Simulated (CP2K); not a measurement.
# GeClF2 (SMILES [F][Ge]([F])[Cl]): MNDO

Aim: the energy change on altering one bond length of GeClF2 at MNDO, from 2 runs. 

Program for the calculation: CP2K 2026.2.

3 further runs of the same task are left out: 3 set aside as unsound or not needed.

## 1. Starting point

The species is GeClF2 (4 atoms), meant as a doublet with charge 0. As SMILES, `[F][Ge]([F])[Cl]`. The shape comes from GFN2-xTB, which is rough for such elements, and wasn't checked as a minimum.

Bond lengths: F1–Ge2 1.829 Å, Ge2–F3 1.829 Å, Ge2–Cl4 2.190 Å. Angles: F1–Ge2–F3 96.9°, F1–Ge2–Cl4 105.3°, F3–Ge2–Cl4 105.3°.

## 2. A single-point energy at MNDO

The input, molecule.pdb:

```
HETATM    1 F    MOL A   1       0.975   0.797   1.105  1.00  0.00           F
HETATM    2 Ge   MOL A   1      -0.407  -0.201   0.443  1.00  0.00          GE
HETATM    3 F    MOL A   1       0.612  -1.533  -0.287  1.00  0.00           F
HETATM    4 Cl   MOL A   1      -1.179   0.937  -1.261  1.00  0.00          CL
END
```

The input, gas.inp:

```
&FORCE_EVAL
  METHOD QUICKSTEP
  &DFT
    MULTIPLICITY 2
    UNRESTRICTED_KOHN_SHAM T
    &QS
      METHOD MNDO
      EPS_DEFAULT 1.0E-10
      &SE
        &COULOMB
          CUTOFF [angstrom] 50
          RC_RANGE [angstrom] 0
        &END COULOMB
        &EXCHANGE
          CUTOFF [angstrom] 50
          RC_RANGE [angstrom] 0
        &END EXCHANGE
      &END SE
    &END QS
    &POISSON
      PERIODIC NONE
      POISSON_SOLVER ANALYTIC
    &END POISSON
    &SCF
      SCF_GUESS ATOMIC
      EPS_SCF 1.0E-07
      MAX_SCF 100
      ADDED_MOS 4
      &DIAGONALIZATION
        ALGORITHM STANDARD
      &END DIAGONALIZATION
      &MIXING
        METHOD DIRECT_P_MIXING
        ALPHA 0.4
      &END MIXING
    &END SCF
    &PRINT
      &MOMENTS
        PERIODIC F
        REFERENCE COM
        MAX_MOMENT 1
      &END MOMENTS
      &MO ON
        ENERGIES T
        OCCUPATION_NUMBERS T
        NDIGITS 6
        &EACH
          QS_SCF 0
        &END EACH
        ADD_LAST NUMERIC
      &END MO
      &HIRSHFELD OFF
      &END HIRSHFELD
    &END PRINT
  &END DFT
  &SUBSYS
    &CELL
      ABC 18.2 18.5 18.4
      PERIODIC NONE
    &END CELL
    &TOPOLOGY
      COORD_FILE_NAME molecule.pdb
      COORD_FILE_FORMAT PDB
      CONN_FILE_FORMAT OFF
      &CENTER_COORDINATES
      &END CENTER_COORDINATES
    &END TOPOLOGY
  &END SUBSYS
&END FORCE_EVAL
&GLOBAL
  PROJECT_NAME gas
  RUN_TYPE ENERGY
  PRINT_LEVEL MEDIUM
&END GLOBAL
```

Command:

```console
$ OMP_NUM_THREADS=1 cp2k.psmp -i gas.inp -o gas.out
```

Output:

```text
CP2K| version string:                                       CP2K version 2026.2
[...]
 GLOBAL| Method name                                                        CP2K
[...]
 GLOBAL| Run type                                                         ENERGY
[...]
 *** WARNING in qs_environment.F:2210 :: More added MOs requested than     ***
 *** available. The full set of unoccupied MOs will be used. Use           ***
 *** 'ADDED_MOS -1' to always use all available MOs and to get rid of this ***
[...]
                             - Atoms:                                          4
[...]
                             - Spherical basis functions:                     16
[...]
 Number of electrons:                                                         13
[...]
     1 P_Mix/Diag. 0.40E+00    0.0     0.42512433       -48.8130039456 -4.88E+01
[...]
    17 DIIS/Diag.  0.32E-07    0.0     0.00000005       -51.3044588343 -1.07E-13
  *** SCF run converged in    17 steps ***
  Core-core repulsion energy [eV]:                           1217.06306045133579
  Core Hamiltonian energy [eV]:                             -2422.07266861677772
  Two-electron integral energy [eV]:                         -382.11142945394477
  Electronic energy [eV]:                                   -2613.12838334375010
  Total energy [eV]:                                        -1396.06532289241409
  Atomic reference energy [eV]:                              1389.51068103258876
  Heat of formation [kcal/mol]:                              -151.15364410534883
[...]
 SE_DIPOLE| Moment [Debye]          3.27196571       1.75315703      -3.79224531
 SE_DIPOLE| Derivative [a.u.]       0.00000000       0.00000000       0.00000000
 ENERGY| Total FORCE_EVAL ( QS ) energy [hartree]            -51.304458834277440
[...]
```

Run time: 0.22 s. Hardware: 1 thread of Arm Neoverse V2, shared host.

## 3. The distorted shape

The input, molecule.pdb:

```
HETATM    1 F    MOL A   1       0.771   1.064   1.251  1.00  0.00           F
HETATM    2 Ge   MOL A   1      -0.610   0.065   0.589  1.00  0.00          GE
HETATM    3 F    MOL A   1       0.612  -1.533  -0.287  1.00  0.00           F
HETATM    4 Cl   MOL A   1      -1.383   1.203  -1.115  1.00  0.00          CL
END
```

The input, molecule.inp:

```
&GLOBAL
   PROJECT_NAME molecule
   RUN_TYPE ENERGY
   PRINT_LEVEL MEDIUM
&END GLOBAL
&FORCE_EVAL
   METHOD Quickstep
   &DFT
      MULTIPLICITY 2
      LSD T
      &QS
         METHOD MNDO
         EPS_DEFAULT 1.0E-10
         &SE
            &COULOMB
               CUTOFF [angstrom] 50
               RC_RANGE [angstrom] 0
            &END COULOMB
            &EXCHANGE
               CUTOFF [angstrom] 50
               RC_RANGE [angstrom] 0
            &END EXCHANGE
         &END SE
      &END QS
      # cluster boundary conditions
      &POISSON
         PERIODIC NONE
         POISSON_SOLVER ANALYTIC
      &END POISSON
      # self-consistent field
      &SCF
         SCF_GUESS ATOMIC
         EPS_SCF 1.0E-07
         MAX_SCF 100
         ADDED_MOS 4
         &DIAGONALIZATION
            ALGORITHM STANDARD
         &END DIAGONALIZATION
         &MIXING
            METHOD DIRECT_P_MIXING
            ALPHA 0.4
         &END MIXING
      &END SCF
      # extra output
      &PRINT
         &MOMENTS
            PERIODIC F
            REFERENCE COM
            MAX_MOMENT 1
         &END MOMENTS
         &MO ON
            ENERGIES T
            OCCUPATION_NUMBERS T
            NDIGITS 6
            &EACH
               QS_SCF 0
            &END EACH
            ADD_LAST NUMERIC
         &END MO
         &HIRSHFELD OFF
         &END HIRSHFELD
      &END PRINT
   &END DFT
   # atoms, cell and kinds
   &SUBSYS
      &CELL
         ABC 18.2 18.7 18.4
         PERIODIC NONE
      &END CELL
      &TOPOLOGY
         COORD_FILE_NAME molecule.pdb
         COORD_FILE_FORMAT PDB
         CONN_FILE_FORMAT OFF
         &CENTER_COORDINATES
         &END CENTER_COORDINATES
      &END TOPOLOGY
   &END SUBSYS
&END FORCE_EVAL
```

Command:

```console
$ OMP_NUM_THREADS=1 cp2k.psmp -i molecule.inp -o molecule.out
```

Output:

```text
CP2K| version string:                                       CP2K version 2026.2
[...]
 GLOBAL| Method name                                                        CP2K
[...]
 GLOBAL| Run type                                                         ENERGY
[...]
 *** WARNING in qs_environment.F:2210 :: More added MOs requested than     ***
 *** available. The full set of unoccupied MOs will be used. Use           ***
 *** 'ADDED_MOS -1' to always use all available MOs and to get rid of this ***
[...]
                             - Atoms:                                          4
[...]
                             - Spherical basis functions:                     16
[...]
 Number of electrons:                                                         13
[...]
     1 P_Mix/Diag. 0.40E+00    0.0     0.43563336       -48.9227203614 -4.89E+01
[...]
    23 DIIS/Diag.  0.63E-07    0.0     0.00000009       -51.2398145533 -1.92E-13
  *** SCF run converged in    23 steps ***
  Core-core repulsion energy [eV]:                           1152.71079494356832
  Core Hamiltonian energy [eV]:                             -2419.42360628385359
  Two-electron integral energy [eV]:                         -255.18690241659567
  Electronic energy [eV]:                                   -2547.01705749215171
  Total energy [eV]:                                        -1394.30626254858339
  Atomic reference energy [eV]:                              1389.51068103258876
  Heat of formation [kcal/mol]:                              -110.58874569329218
[...]
 SE_DIPOLE| Moment [Debye]          4.05068283       0.49838274      -4.27572520
 SE_DIPOLE| Derivative [a.u.]       0.00000000       0.00000000       0.00000000
 ENERGY| Total FORCE_EVAL ( QS ) energy [hartree]            -51.239814553299169
[...]
```

Wall time 0.24 s (1 thread of Arm Neoverse V2, shared host).

## 4. Summary of results

Level: MNDO.

| quantity | value |
| --- | --- |
| first shape: total energy | -51.30446 Eh |
| first shape: dipole moment | 5.31 D |
| first shape: HOMO energy (highest over α and β) | -11.16 eV |
| first shape: LUMO energy (lowest over α and β) | -2.24 eV |
| first shape: heat of formation | -151.2 kcal/mol |
| distorted shape: total energy | -51.23981 Eh |
| distorted shape: dipole moment | 5.91 D |
| distorted shape: HOMO energy (highest over α and β) | -11.32 eV |
| distorted shape: LUMO energy (lowest over α and β) | -2.57 eV |
| distorted shape: heat of formation | -110.6 kcal/mol |
| energy change with the Ge2–F3 bond stretched from 1.829 to 2.194 Å | 1.759 eV |

With the Ge2–F3 bond stretched from 1.829 to 2.194 Å the energy rises by 1.76 eV (41 kcal/mol). The first shape isn't relaxed at this level, so the change isn't measured from a minimum.
